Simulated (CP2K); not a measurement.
# UHSE06/DZVP-MOLOPT-SR-GTH (core potential, admm exchange OPTX, admm type ADMMS, ngrids 5) run of GeNH3Cl (SMILES [NH2][GeH][Cl])

Aim: the vertical ionisation energy of GeNH3Cl at UHSE06/DZVP-MOLOPT-SR-GTH (core potential, admm exchange OPTX, admm type ADMMS, ngrids 5), from 2 runs. 

The calculation is run with CP2K 2026.2.

## 1. The system as given

GeNH3Cl has 6 atoms, charge 0, and is taken as a doublet. As SMILES, `[NH2][GeH][Cl]`. The shape is that of a PBE0-D4/def2-TZVP optimisation. This is one conformer, not always the lowest.

Bond lengths: N1–Ge2 1.836 Å, Ge2–Cl3 2.169 Å, N1–H4 1.011 Å, N1–H5 1.011 Å, Ge2–H6 1.560 Å. Angles: N1–Ge2–Cl3 104.1°, N1–Ge2–H6 106.5°, Cl3–Ge2–H6 107.8°, Ge2–N1–H4 115.7°, Ge2–N1–H5 115.6°, H4–N1–H5 109.9°.

## 2. Energy and one-electron properties at UHSE06/DZVP-MOLOPT-SR-GTH (core potential, admm exchange OPTX, admm type ADMMS, ngrids 5)

Contents of job.inp:

```
&FORCE_EVAL
 METHOD Quickstep
 &DFT
  BASIS_SET_FILE_NAME BASIS_MOLOPT
  BASIS_SET_FILE_NAME BASIS_ADMM_UZH
  POTENTIAL_FILE_NAME POTENTIAL_UZH
  CHARGE 0
  MULTIPLICITY 2
  LSD T
  &QS
   METHOD GAPW
   EPS_DEFAULT 1.0E-10
  &END QS
  &MGRID
   CUTOFF 250
   REL_CUTOFF 60
   NGRIDS 5
  &END MGRID
  &POISSON
   PERIODIC NONE
   POISSON_SOLVER MULTIPOLE
  &END POISSON
  &SCF
   SCF_GUESS ATOMIC
   EPS_SCF 1.0E-06
   MAX_SCF 60
   ADDED_MOS 3
   &DIAGONALIZATION
    ALGORITHM STANDARD
   &END DIAGONALIZATION
   &MIXING
    METHOD DIRECT_P_MIXING
    ALPHA 0.4
   &END MIXING
  &END SCF
  &XC
   &XC_FUNCTIONAL
    &HYB_GGA_XC_HSE06
    &END HYB_GGA_XC_HSE06
   &END XC_FUNCTIONAL
   &HF
    FRACTION 0.25
    &SCREENING
     EPS_SCHWARZ 1.0E-09
     SCREEN_ON_INITIAL_P F
    &END SCREENING
    &INTERACTION_POTENTIAL
     POTENTIAL_TYPE SHORTRANGE
     OMEGA 0.11
    &END INTERACTION_POTENTIAL
    &MEMORY
     MAX_MEMORY 1050
    &END MEMORY
   &END HF
  &END XC
  &AUXILIARY_DENSITY_MATRIX_METHOD
   ADMM_TYPE ADMMS
   EXCH_CORRECTION_FUNC OPTX
  &END AUXILIARY_DENSITY_MATRIX_METHOD
  &LOCALIZE
   METHOD CRAZY
   OPERATOR BERRY
   EPS_LOCALIZATION 1.0E-5
   &PRINT
    &WANNIER_CENTERS
     IONS+CENTERS T
     FILENAME =centres.xyz
    &END WANNIER_CENTERS
    &WANNIER_SPREADS
     FILENAME =spreads.txt
    &END WANNIER_SPREADS
   &END PRINT
  &END LOCALIZE
  &PRINT
   &MOMENTS
    PERIODIC F
    REFERENCE COM
    MAX_MOMENT 1
   &END MOMENTS
   &MO ON
    ENERGIES T
    OCCUPATION_NUMBERS T
    NDIGITS 6
    &EACH
     QS_SCF 0
    &END EACH
    ADD_LAST NUMERIC
   &END MO
   &HIRSHFELD OFF
   &END HIRSHFELD
   &E_DENSITY_CUBE
    STRIDE 2 2 2
   &END E_DENSITY_CUBE
   &ELF_CUBE
    STRIDE 2 2 2
   &END ELF_CUBE
   &V_HARTREE_CUBE
    STRIDE 2 2 2
   &END V_HARTREE_CUBE
   &OVERLAP_CONDITION ON
   &END OVERLAP_CONDITION
   &KINETIC_ENERGY ON
   &END KINETIC_ENERGY
  &END PRINT
 &END DFT
 &SUBSYS
  &CELL
   ABC [angstrom] 9.2 10.1 9.7
   PERIODIC NONE
  &END CELL
  &COORD
   N      4.024450     5.760750     4.025650
   Ge     4.546150     5.291850     5.722050
   Cl     5.713750     3.485950     5.437250
   H      3.486250     6.614050     3.952550
   H      3.582050     5.028550     3.486750
   H      5.513950     6.411950     6.213250
  &END COORD
  &KIND N
   BASIS_SET ORB DZVP-MOLOPT-SR-GTH-q5
   BASIS_SET AUX_FIT admm-dzp-q5
   POTENTIAL GTH-PBE0-q5
  &END KIND
  &KIND Ge
   BASIS_SET ORB DZVP-MOLOPT-SR-GTH-q4
   BASIS_SET AUX_FIT admm-dzp-q4
   POTENTIAL GTH-PBE0-q4
  &END KIND
  &KIND Cl
   BASIS_SET ORB DZVP-MOLOPT-SR-GTH-q7
   BASIS_SET AUX_FIT admm-dzp-q7
   POTENTIAL GTH-PBE0-q7
  &END KIND
  &KIND H
   BASIS_SET ORB DZVP-MOLOPT-SR-GTH-q1
   BASIS_SET AUX_FIT admm-dzp-q1
   POTENTIAL GTH-PBE0-q1
  &END KIND
 &END SUBSYS
 &PRINT
  &FORCES ON
  &END FORCES
 &END PRINT
&END FORCE_EVAL
&GLOBAL
 PROJECT_NAME job
 RUN_TYPE ENERGY_FORCE
 PRINT_LEVEL MEDIUM
&END GLOBAL
```

On the command line:

```
OMP_NUM_THREADS=1 cp2k.psmp job.inp > job.out
```

The program printed (excerpt; [...] marks lines left out):

```text
CP2K| version string:                                       CP2K version 2026.2
[...]
 GLOBAL| Method name                                                        CP2K
[...]
 GLOBAL| Run type                                                   ENERGY_FORCE
[...]
 DFT| Spin unrestricted (spin-polarized) Kohn-Sham calculation               UKS
 DFT| Multiplicity                                                             2
[...]
 DFT| Charge                                                                   0
[...]
 FUNCTIONAL| HYB_GGA_XC_HSE06:
[...]
 QS| Method:                                                                GAPW
[...]
 QS| Density cutoff [a.u.]:                                                125.0
[...]
 QS| Relative density cutoff [a.u.]:                                        30.0
[...]
                             - Atoms:                                          6
[...]
                             - Spherical basis functions:                     54
[...]
 Number of electrons:                                                         10
[...]
     1 P_Mix/Diag. 0.40E+00    5.3     0.70957328       -29.0900066772 -2.91E+01
[...]
    18 DIIS/Diag.  0.18E-06    4.6     0.00000036       -30.6053490202 -2.04E-12
  *** SCF run converged in    18 steps ***
[...]
  Overlap energy of the core charge distribution:               0.00000056728966
  Self energy of the core charge distribution:                -70.99174848659916
  Core Hamiltonian energy:                                     18.52458361373360
  Hartree energy:                                              35.00459356757851
  Exchange-correlation energy:                                 -6.01066413391863
  Hartree-Fock Exchange energy:                                -1.45836692622607
[...]
  Ideal and single determinant S**2 :                    0.750000       0.753943
[...]
                     Mulliken Population Analysis
 #  Atom  Element  Kind  Atomic population (alpha,beta) Net charge  Spin moment
       1     N        1         2.811592     2.621129    -0.432721     0.190462
       2     Ge       2         2.092208     1.469514     0.438279     0.622694
       3     Cl       3         3.706976     3.626354    -0.333330     0.080622
       4     H        4         0.437909     0.445638     0.116452    -0.007729
       5     H        4         0.433330     0.440769     0.125902    -0.007439
       6     H        4         0.517986     0.396596     0.085418     0.121390
 # Total charge and spin       10.000000     9.000000    -0.000000     1.000000
[...]
  Dipole moment [Debye]
    X= -0.2251664E+01 Y=  0.2098082E+01 Z= -0.9219946E-03  Total=      3.0776520
[...]
 *** WARNING in qs_scf_post_gpw.F:1989 :: ELF not implemented for GAPW ***
 *** calculations!                                                     ***
[...]
 ENERGY| Total FORCE_EVAL ( QS ) energy [hartree]            -30.605349020154907
 FORCES| Atomic forces [hartree/bohr]
 FORCES|   Atom     x               y               z               |f|
 FORCES|      1 -8.90683979E-03  1.38862817E-02 -5.34150618E-02   5.59046460E-02
 FORCES|      2 -3.57945552E-02  3.68733430E-02  6.51095591E-02   8.29466593E-02
 FORCES|      3  3.84872101E-02 -6.09284660E-02 -1.01344398E-02   7.27753405E-02
 FORCES|      4 -2.16913074E-03 -2.14535639E-04 -1.17468559E-03   2.47609369E-03
 FORCES|      5 -3.22133468E-03 -6.35839277E-04 -2.64461894E-03   4.21607615E-03
 FORCES|      6  1.17526229E-02  1.10157058E-02  2.40570566E-03   1.62867228E-02
 FORCES| Sum     1.47972613E-04 -3.51039146E-06  1.46458642E-04
 FORCES| Total atomic force                                       2.08226681E-04
[...]
```

It also wrote centres.xyz:

```text
16
 Particles+Wannier centers. Iteration:1_0
  N         4.0244500000        5.7607500000        4.0256500000
 Ge         4.5461500000        5.2918500000        5.7220500000
 Cl         5.7137500000        3.4859500000        5.4372500000
  H         3.4862500000        6.6140500000        3.9525500000
  H         3.5820500000        5.0285500000        3.4867500000
  H         5.5139500000        6.4119500000        6.2132500000
  X        -3.8836490778       -3.9414441391       -3.6260101391
  X        -3.8077374939        4.1081129414       -4.2031209638
  X         4.0427984805       -4.9887587120       -3.5265248035
  X         4.1330466541       -4.4847062109        4.5551906236
  X         4.3100265608       -4.2852547275        3.8892256503
  X        -3.5145079070        3.3517834290       -3.8472950611
  X        -3.0766474565        3.5829521361       -4.4069721180
  X         3.6939388797       -3.8465161355        4.0085232302
  X        -3.7563953968        3.2810595155       -4.5332914126
  X         3.7447230318       -4.7723194282        3.7380465874
      15
 Particles+Wannier centers. Iteration:1_0
  N         4.0244500000        5.7607500000        4.0256500000
 Ge         4.5461500000        5.2918500000        5.7220500000
 Cl         5.7137500000        3.4859500000        5.4372500000
  H         3.4862500000        6.6140500000        3.9525500000
  H         3.5820500000        5.0285500000        3.4867500000
  H         5.5139500000        6.4119500000        6.2132500000
  X        -4.0457344105       -4.0509819035       -3.5718110359
  X        -3.9535748058        4.0715806548       -4.1272619959
  X         4.4076207589       -4.3454266429        4.1244888868
  X         3.9676622235       -4.5355027886        4.6803588601
  X        -3.1521878049        3.7474664526       -4.3439829390
  X        -3.6848095722        3.2944365498       -4.6058822257
  X         3.7116197373       -3.8294296423        3.9880309496
  X        -3.4813468494        3.2968357031       -3.8740750971
  X         3.7674556088       -4.7707142278        3.7042236293
```

It also wrote spreads.txt:

```text
10
1_0
     1      3.58749505      3.34363374
     2      3.61086682      3.35539743
     3      4.81649476      4.38469181
     4      2.86034799      2.69454780
     5      2.97629710      2.79781276
     6      3.28790548      3.08017487
     7      3.21998673      3.01260042
     8      2.11701799      2.02969948
     9      3.29990985      3.09444315
    10      2.08508302      2.00177647
 Total    31.8614047822   29.7947779407
     9
1_0
     1      3.88740016      3.60201731
     2      3.73540109      3.46632640
     3      3.46494894      3.22673483
     4      3.91128279      3.59957831
     5      3.61593551      3.35292630
     6      3.25890749      3.05797381
     7      2.09822036      2.01248338
     8      3.33069780      3.12062204
     9      2.07340568      1.99099392
 Total    29.3761998091   27.4296563067
```

It took 90 s on 1 thread of Arm Neoverse V1, shared host; peak memory 0.71 GiB.

Atomic charges (e):

```csv
atom,Mulliken
N1,-0.433
Ge2,+0.438
Cl3,-0.333
H4,+0.116
H5,+0.126
H6,+0.085
```

[end of part 1 of 2]
